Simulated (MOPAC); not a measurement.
# CH4BBrIN (SMILES NCB(Br)I): MNDO

Aim: the electrostatic solvation energy at fixed shape (COSMO, toluene) of CH4BBrIN at MNDO, from 2 runs. 

Program for the calculation: MOPAC 23.2.5.

3 further runs of the same task are left out: 1 that didn't finish, 2 set aside as unsound or not needed.

## 1. The system as given

CH4BBrIN: 9 atoms, total charge 0, spin state singlet. SMILES: `NCB(Br)I`. The shape comes from a force field and isn't a relaxed structure. This is one conformer, not always the lowest.

Bond lengths: N1–C2 1.459 Å, C2–B3 1.627 Å, B3–Br4 1.921 Å, B3–I5 2.198 Å, N1–H6 1.042 Å, N1–H7 1.091 Å, C2–H8 1.120 Å, C2–H9 1.143 Å. Some angles: N1–C2–B3 113.7°, C2–B3–Br4 119.8°, C2–B3–I5 119.2°, Br4–B3–I5 120.7°, N1–C2–H8 108.9°, N1–C2–H9 107.0°, B3–C2–H8 109.7°, B3–C2–H9 110.5°, C2–N1–H6 108.6°, C2–N1–H7 105.6°.

## 2. Energy and forces at MNDO

Contents of ch4bbrin.mop:

```
MNDO 1SCF BONDS GRADIENTS PL CHARGE=0 THREADS=1 AUX(PRECISION=6)
gradient of CH4BBrIN

N     -0.039500    -0.690200     1.319300
C      0.674400    -0.168600     0.158200
B     -0.300100     0.475900    -0.974700
Br    -1.532400    -0.649700    -1.926400
I     -0.033700     2.582100    -1.543700
H     -0.759000    -1.367400     0.989800
H     -0.616100     0.149800     1.710000
H      1.283200    -0.993200    -0.293300
H      1.411700     0.615000     0.543700
```

Command:

```sh
$ mopac ch4bbrin.mop
```

ch4bbrin.out:

```text
MOPAC v23.2.5
MNDO CALCULATION RESULTS
[...]
           Empirical Formula: C H4 N B Br I  =     9 atoms
      MOLECULAR POINT GROUP   :   C1
[...]
     SCF FIELD WAS ACHIEVED
[...]
          FINAL HEAT OF FORMATION =         -0.54360 KCAL/MOL =      -2.27444 KJ/MOL
          COSMO AREA              =        149.42 SQUARE ANGSTROMS
          COSMO VOLUME            =        145.45 CUBIC ANGSTROMS
          GRADIENT NORM           =        132.87906          =       44.29302 PER ATOM
          IONIZATION POTENTIAL    =         10.683086 EV
          HOMO LUMO ENERGIES (EV) =        -10.683 -1.643
          NO. OF FILLED LEVELS    =         15
          MOLECULAR WEIGHT        =        247.6678         POINT GROUP:  C1
[...]
                             CARTESIAN COORDINATES
   1    N       -0.039500000    -0.690200000     1.319300000
   2    C        0.674400000    -0.168600000     0.158200000
   3    B       -0.300100000     0.475900000    -0.974700000
   4   Br       -1.532400000    -0.649700000    -1.926400000
   5    I       -0.033700000     2.582100000    -1.543700000
   6    H       -0.759000000    -1.367400000     0.989800000
   7    H       -0.616100000     0.149800000     1.710000000
   8    H        1.283200000    -0.993200000    -0.293300000
   9    H        1.411700000     0.615000000     0.543700000
           Empirical Formula: C H4 N B Br I  =     9 atoms
      MOLECULAR POINT GROUP   :   C1
[...]
              NET ATOMIC CHARGES AND DIPOLE CONTRIBUTIONS
  ATOM NO.   TYPE          CHARGE      No. of ELECS.   s-Pop       p-Pop
    1          N          -0.222578        5.2226     1.67324     3.54934
    2          C           0.041518        3.9585     1.23179     2.72669
    3          B          -0.031988        3.0320     1.36226     1.66972
    4         Br          -0.082585        7.0826     1.98398     5.09860
    5          I           0.014079        6.9859     1.96736     5.01856
    6          H           0.098263        0.9017     0.90174
    7          H           0.090735        0.9093     0.90926
    8          H           0.050769        0.9492     0.94923
    9          H           0.041788        0.9582     0.95821
 DIPOLE           X         Y         Z       TOTAL
 POINT-CHG.     0.798     0.365     0.681     1.110
 HYBRID        -1.003    -0.694    -0.415     1.288
 SUM           -0.205    -0.330     0.266     0.470
[...]
 * JOB ENDED NORMALLY *
[...]
```

Run time: 0.04 s. Hardware: 1 thread of Arm Neoverse N1, shared host.

## 3. Energy and gradient at MNDO (COSMO toluene)

Contents of run.mop:

```
MNDO PL 1SCF BONDS GRADIENTS EPS=2.37 AUX(PRECISION=6) THREADS=1
CH4BBrIN gradient

N     -0.039500    -0.690200     1.319300
C      0.674400    -0.168600     0.158200
B     -0.300100     0.475900    -0.974700
Br    -1.532400    -0.649700    -1.926400
I     -0.033700     2.582100    -1.543700
H     -0.759000    -1.367400     0.989800
H     -0.616100     0.149800     1.710000
H      1.283200    -0.993200    -0.293300
H      1.411700     0.615000     0.543700
```

Command:

```sh
$ mopac run.mop
```

run.out:

```text
MOPAC v23.2.5
MNDO CALCULATION RESULTS
[...]
           Empirical Formula: C H4 N B Br I  =     9 atoms
      MOLECULAR POINT GROUP   :   C1
[...]
     SCF FIELD WAS ACHIEVED
[...]
          FINAL HEAT OF FORMATION =         -2.70653 KCAL/MOL =     -11.32413 KJ/MOL
          VAN DER WAALS AREA      =        149.42 SQUARE ANGSTROMS
          DIELECTRIC ENERGY       =         -0.09723 EV
          COSMO AREA              =        149.42 SQUARE ANGSTROMS
          COSMO VOLUME            =        145.45 CUBIC ANGSTROMS
          GRADIENT NORM           =        132.20895          =       44.06965 PER ATOM
          IONIZATION POTENTIAL    =         10.649367 EV
          HOMO LUMO ENERGIES (EV) =        -10.649 -1.578
          NO. OF FILLED LEVELS    =         15
          MOLECULAR WEIGHT        =        247.6678         POINT GROUP:  C1
[...]
                             CARTESIAN COORDINATES
   1    N       -0.039500000    -0.690200000     1.319300000
   2    C        0.674400000    -0.168600000     0.158200000
   3    B       -0.300100000     0.475900000    -0.974700000
   4   Br       -1.532400000    -0.649700000    -1.926400000
   5    I       -0.033700000     2.582100000    -1.543700000
   6    H       -0.759000000    -1.367400000     0.989800000
   7    H       -0.616100000     0.149800000     1.710000000
   8    H        1.283200000    -0.993200000    -0.293300000
   9    H        1.411700000     0.615000000     0.543700000
           Empirical Formula: C H4 N B Br I  =     9 atoms
      MOLECULAR POINT GROUP   :   C1
[...]
              NET ATOMIC CHARGES AND DIPOLE CONTRIBUTIONS
  ATOM NO.   TYPE          CHARGE      No. of ELECS.   s-Pop       p-Pop
    1          N          -0.246523        5.2465     1.67207     3.57445
    2          C           0.041999        3.9580     1.23178     2.72622
    3          B          -0.012205        3.0122     1.35925     1.65296
    4         Br          -0.090676        7.0907     1.98389     5.10679
    5          I           0.000126        6.9999     1.96674     5.03313
    6          H           0.106124        0.8939     0.89388
    7          H           0.103514        0.8965     0.89649
    8          H           0.054720        0.9453     0.94528
    9          H           0.042920        0.9571     0.95708
 DIPOLE           X         Y         Z       TOTAL
 POINT-CHG.     0.803     0.283     0.755     1.138
 HYBRID        -1.013    -0.684    -0.418     1.292
 SUM           -0.210    -0.401     0.337     0.564
[...]
 * JOB ENDED NORMALLY *
[...]
```

It took 0.04 s on 1 thread of Arm Neoverse N1, shared host.

## 4. Summary of results

Level: MNDO.

```
                                                 quantity          value
                                 gas phase: dipole moment         0.47 D
                                   gas phase: HOMO energy      -10.68 eV
                                   gas phase: LUMO energy       -1.64 eV
                                 gas phase: HOMO–LUMO gap        9.04 eV
     gas phase: heat of formation at this unrelaxed shape  -0.5 kcal/mol
                      gas phase: largest force on an atom     2.979 eV/Å
                            COSMO, toluene: dipole moment         0.56 D
                              COSMO, toluene: HOMO energy      -10.65 eV
                              COSMO, toluene: LUMO energy       -1.58 eV
                            COSMO, toluene: HOMO–LUMO gap        9.07 eV
COSMO, toluene: heat of formation at this unrelaxed shape  -2.7 kcal/mol
                 COSMO, toluene: largest force on an atom     3.007 eV/Å
         energy change from gas to solvent at fixed shape      -0.094 eV
```

What this shows: The solvent model (COSMO, toluene) lowers the energy by 0.09 eV (−9.0 kJ/mol) at the same shape. It holds the electrostatic part alone, without cavity or dispersion terms. The largest force (COSMO, toluene) is 3.01 eV/Å: the shape isn't a stationary point for this species at this level. The largest force (gas phase) is 2.98 eV/Å: the shape isn't a stationary point for this species at this level.
